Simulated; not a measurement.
# CsLi2Br3: the cost of one run

Method: DFT PBE, scalar-relativistic, plane waves, PAW.

## (1) Starting point

It takes space group Immm (No. 71, orthorhombic). The conventional cell has a = 4.664 Å, b = 5.644 Å, c = 13.226 Å, α = 90.00°, β = 90.00°, γ = 90.00°. Cs (site symmetry mmm) has 8 Br at 3.66 to 3.74 Å and 2 Li at 4.08 Å as nearest neighbours. Around Li (site symmetry mm2) lie 5 Br at 2.53 to 2.85 Å. Around Br (site symmetry mm2) lie 4 Li at 2.60 to 2.85 Å and 2 Cs at 3.74 Å. Br (site symmetry mmm) has 2 Li at 2.53 Å and 4 Cs at 3.66 Å as nearest neighbours.

Structure file:

```
Cs Li Br
1.0
     4.66365    0.00000    0.00000
     0.00000   -5.64426    0.00000
    -2.33182    2.82213   -6.61321
Cs Li Br
1 2 3
Direct
  0.50000 0.00000 0.00000
  0.19134 0.69134 0.38269
  0.80866 0.30866 0.61731
  0.22091 0.22091 0.44182
  0.77909 0.77909 0.55818
  0.00000 0.50000 0.00000
```

The structure comes from the Materials Project (structure only).

## (2) The base run

Contents of input.yaml:

```yaml
crystal:
  lattice:
    - [4.66364834, 0.0, 0.0]
    - [0.0, -5.6442578, 0.0]
    - [-2.33182417, 2.8221289, -6.61321017]
  atoms:
    - { symbol: Cs, position: [0.5, 0.0, 0.0] }
    - { symbol: Li, position: [0.19134495, 0.69134495, 0.3826899] }
    - { symbol: Li, position: [0.80865505, 0.30865505, 0.6173101] }
    - { symbol: Br, position: [0.22090993, 0.22090993, 0.44181986] }
    - { symbol: Br, position: [0.77909007, 0.77909007, 0.55818014] }
    - { symbol: Br, position: [0.0, 0.5, 0.0] }
basis:
  ecutwfc: 420
  fft_grid_basis: typed
kpoints:
  mp_grid: { grid: [6, 6, 6] }
hamiltonian:
  xc: pbe
scf:
  occupations: { method: gaussian, width: 0.05 }
output:
  forces: true
  stress: true
  eigenvalues: true
  bader: true
  write_density: true
  volumetric_format: npy
  elf: true
```

Started as:

```bash
$ dft run input.yaml --threads 2 --pin off --max-ram 4096MiB --backend cpu --events-out ev --progress --plain --runs-dir out
```

Q: Estimate wall time and peak memory on 2 threads of Intel Xeon Platinum 8559C (Emerald Rapids), shared host.

About 25 s, with a peak of 0.56 GiB.
